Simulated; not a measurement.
Run this with the Python package of the program (0.2.0) and show what comes out.

`run_bde.py`:
```python
import dft as az


def single_point(molecule, charge=0, unpaired=0):
    calc = (
        molecule.calculation()
        .basis(gaussian="def2-SVPD")
        .functional("CAM-B3LYP")
    )
    if charge:
        calc = calc.charge(charge)
    if unpaired:
        calc = calc.spin("collinear", total=unpaired)
    report = calc.run().report
    if report["published_state_doubts"]:
        print("  doubts:", report["published_state_doubts"])
    return report["free_energy_ev"]

def without(molecule, index):
    rest = az.Crystal.molecule()
    for i, site in enumerate(molecule.cartesian_sites):
        if i != index:
            rest = rest.atom(site.symbol, site.position_ang)
    return rest

system = (
    az.Crystal.molecule()
    .atom("C", (-1.1176, -0.0027, 1.4697))
    .atom("O", (-1.5552, -0.7689, 0.3712))
    .atom("B", (-0.3839, -1.1375, -0.4114))
    .atom("O", (0.0343, -0.4477, -1.6598))
    .atom("Si", (1.2359, 0.6401, -1.328))
    .atom("H", (-0.436, -0.4585, 2.1226))
    .atom("H", (-0.7376, 1.0235, 1.1188))
    .atom("H", (-2.0279, 0.2748, 2.0624))
    .atom("H", (0.2265, -2.1187, -0.08))
    .atom("H", (0.6972, 1.8571, -0.646))
    .atom("H", (2.2483, 0.029, -0.43))
    .atom("H", (1.8929, 1.0543, -2.5556))
)

whole = single_point(system, 0)
hydrogen = single_point(az.Crystal.molecule().atom("H", (0, 0, 0)), 0, 1)
print(f"E(molecule) = {whole:.5f} eV, E(H) = {hydrogen:.5f} eV")
for index in [7, 8, 11]:
    radical = single_point(without(system, index), 0, 1)
    print(f"H{index}: homolysis {(radical + hydrogen - whole):.3f} eV")
```

`python run_bde.py` gives:
```text
E(molecule) = -13791.93536 eV, E(H) = -13.54842 eV
H7: homolysis 4.691 eV
H8: homolysis 4.688 eV
H11: homolysis 4.155 eV
```

Notes:
- Total energies depend on the basis set; only differences at equal settings carry meaning.
- The geometry is a force-field or estimated start, not a minimum of this method, and the basis set is short of its limit. All parts are taken at fixed geometry, without zero-point energy.
- It ran for 47 s on 1 thread of Arm Neoverse V2, on a shared host, peak memory 0.63 GiB.
